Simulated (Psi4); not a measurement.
# SiCNCl2F (SMILES N#C[Si](F)(Cl)Cl) at SCAN/def2-SVP

What is the vertical singlet–triplet gap of SiCNCl2F at SCAN/def2-SVP? 

Program for the calculation: Psi4 1.11.

4 further runs of the same task are left out: 4 set aside as unsound or not needed. Runs told in other sessions of the task aren't counted.

## (1) The system as given

SiCNCl2F has 6 atoms, charge 0, and is taken as a singlet. As SMILES, `N#C[Si](F)(Cl)Cl`. The shape is that of a PBE0-D4/def2-TZVP optimisation.

Bond lengths: N1–C2 1.151 Å, C2–Si3 1.830 Å, Si3–F4 1.572 Å, Si3–Cl5 2.006 Å, Si3–Cl6 2.006 Å. Angles: N1–C2–Si3 179.1°, C2–Si3–F4 107.4°, C2–Si3–Cl5 109.0°, C2–Si3–Cl6 109.0°, F4–Si3–Cl5 109.6°, F4–Si3–Cl6 109.6°, Cl5–Si3–Cl6 112.0°.

## (2) The energy at SCAN/def2-SVP

input.in reads:

```
memory 1600 MB

molecule {
  0 1
  N      1.752600    -1.361000     1.114200
  C      0.923100    -0.763300     0.585900
  Si    -0.381900     0.210300    -0.249400
  F     -1.471500    -0.801900    -0.758800
  Cl     0.422900     1.177100    -1.812500
  Cl    -1.203100     1.474700     1.074300
  symmetry c1
}

set {
  puream               true
  scf_type             pk
  dft_radial_points    250
  dft_spherical_points 1202
}

energy("scan/def2-SVP")
```

Run with:

```console
psi4 -n 1 input.in input.out
```

input.out:

```text
[...]
  Running in c1 symmetry.
[...]
  Nuclear repulsion =  414.637220120483050
[...]
  Multiplicity = 1
[...]
  Nalpha       = 35
  Nbeta        = 35
[...]
    Number of basis functions: 96
[...]
   @RKS iter   1: -1402.06019652516920   -1.08560e-01   6.22822e-03 DIIS/ADIIS
[...]
   @RKS iter  10: -1402.23161210544959   -1.34087e-08   1.54595e-07 DIIS
[...]
    Orbital Energies [Eh]
    ---------------------
    Doubly Occupied:
       1A   -101.214488     2A   -101.214429     3A    -65.982657
       4A    -24.534673     5A    -14.209430     6A    -10.099524
       7A     -9.420192     8A     -9.420167     9A     -7.168289
      10A     -7.168271    11A     -7.161587    12A     -7.161566
      13A     -7.161490    14A     -7.161472    15A     -5.361967
      16A     -3.706534    17A     -3.706193    18A     -3.704472
      19A     -1.185625    20A     -0.894857    21A     -0.853849
      22A     -0.829068    23A     -0.593961    24A     -0.508518
      25A     -0.471911    26A     -0.466682    27A     -0.425457
      28A     -0.411349    29A     -0.368497    30A     -0.366192
      31A     -0.362417    32A     -0.350133    33A     -0.341338
      34A     -0.339473    35A     -0.332997
[...]
  @RKS Final Energy: -1402.23161210544959
   => Energetics <=
    Nuclear Repulsion Energy =            414.6372201204830503
    One-Electron Energy =               -2760.5879677062002884
    Two-Electron Energy =                1044.0187299782296577
    DFT Exchange-Correlation Energy =    -100.2995944979620191
    Empirical Dispersion Energy =           0.0000000000000000
    VV10 Nonlocal Energy =                  0.0000000000000000
    Total Energy =                      -1402.2316121054495852
[...]
 Multipole Moments:
 ------------------------------------------------------------------------------------
     Multipole            Electronic (a.u.)      Nuclear  (a.u.)        Total (a.u.)
 ------------------------------------------------------------------------------------
 L = 1.  Multiply by 2.5417464519 to convert [e a0] to [Debye]
 Dipole X            :         -1.9810598            1.5047054           -0.4763544
 Dipole Y            :          1.1927651           -0.5990592            0.5937058
 Dipole Z            :         -1.2381419            0.9091388           -0.3290032
 Magnitude           :                                                    0.8292426
[...]
```

Run time: 2.2 min. Hardware: 1 thread of Intel Xeon Platinum 8259CL at 2.50GHz (Skylake/Cascade Lake), shared host; peak memory 1 GiB.

## (3) The triplet, same level

calc.in reads:

```
memory 1600 MB

molecule mol {
  0 3
  N      1.752600    -1.361000     1.114200
  C      0.923100    -0.763300     0.585900
  Si    -0.381900     0.210300    -0.249400
  F     -1.471500    -0.801900    -0.758800
  Cl     0.422900     1.177100    -1.812500
  Cl    -1.203100     1.474700     1.074300
  symmetry c1
}

set {
  reference            uks
  puream               true
  scf_type             pk
  dft_radial_points    250
  dft_spherical_points 1202
  maxiter              100
}

e, wfn = energy('scan/def2-SVP', return_wfn=True)
print_variables()
```

Run with:

```console
psi4 -i calc.in -o calc.out -n 1
```

calc.out:

```text
[...]
  Running in c1 symmetry.
[...]
  Nuclear repulsion =  414.637220120483050
[...]
  Multiplicity = 3
[...]
  Nalpha       = 36
  Nbeta        = 34
[...]
    Number of basis functions: 96
[...]
   @UKS iter   1: -1401.49707873898501    4.54558e-01   8.69798e-03 DIIS/ADIIS
[...]
   @UKS iter  14: -1402.01680302202021   -8.07872e-08   6.70580e-07 DIIS
[...]
   @S^2 Observed:                2.007223578E+00
[...]
    Orbital Energies [Eh]
    ---------------------
    Alpha Occupied:
       1A   -101.205514     2A   -101.205457     3A    -65.965362
       4A    -24.521042     5A    -14.235600     6A    -10.135852
       7A     -9.411119     8A     -9.411101     9A     -7.159104
      10A     -7.159100    11A     -7.152958    12A     -7.152946
      13A     -7.152418    14A     -7.152414    15A     -5.343752
      16A     -3.688581    17A     -3.687897    18A     -3.686403
      19A     -1.172729    20A     -0.971336    21A     -0.845145
      22A     -0.820396    23A     -0.596598    24A     -0.504560
      25A     -0.471134    26A     -0.456266    27A     -0.446401
      28A     -0.421738    29A     -0.404331    30A     -0.387121
      31A     -0.386351    32A     -0.355375    33A     -0.346251
      34A     -0.336639    35A     -0.326448    36A     -0.142382
[...]
  @UKS Final Energy: -1402.01680302202021
   => Energetics <=
    Nuclear Repulsion Energy =            414.6372201204830503
    One-Electron Energy =               -2760.6193520488004651
    Two-Electron Energy =                1044.3271742232677752
    DFT Exchange-Correlation Energy =    -100.3618453169706584
    Empirical Dispersion Energy =           0.0000000000000000
    VV10 Nonlocal Energy =                  0.0000000000000000
    Total Energy =                      -1402.0168030220202127
  UHF NO Occupations:
  HONO-2 :   34  A 1.9983186
  HONO-1 :   35  A 1.0000000
[...]
 Multipole Moments:
 ------------------------------------------------------------------------------------
     Multipole            Electronic (a.u.)      Nuclear  (a.u.)        Total (a.u.)
 ------------------------------------------------------------------------------------
 L = 1.  Multiply by 2.5417464519 to convert [e a0] to [Debye]
 Dipole X            :         -1.6589011            1.5047054           -0.1541957
 Dipole Y            :          0.9474744           -0.5990592            0.3484152
 Dipole Z            :         -1.0316267            0.9091388           -0.1224879
 Magnitude           :                                                    0.4002159
[...]
```

Run time: 4.3 min. Hardware: 1 thread of Intel Xeon Platinum 8259CL at 2.50GHz (Skylake/Cascade Lake), shared host; peak memory 1 GiB.

## (4) Outcome

At SCAN/def2-SVP:

| quantity | value |
| --- | --- |
| singlet: total energy | -1402.23161 Eh |
| singlet: dipole moment | 2.11 D |
| singlet: HOMO energy | -9.06 eV |
| singlet: LUMO energy | -2.08 eV |
| singlet: HOMO–LUMO gap | 6.98 eV |
| triplet: total energy | -1402.01680 Eh |
| triplet: dipole moment | 1.02 D |
| triplet: HOMO energy (highest over α and β) | -3.87 eV |
| triplet: ⟨S²⟩ | 2.007 |
| vertical energy of the triplet above the singlet | 5.845 eV |

In words: At this shape the triplet lies 5.85 eV (564 kJ/mol) above the singlet.
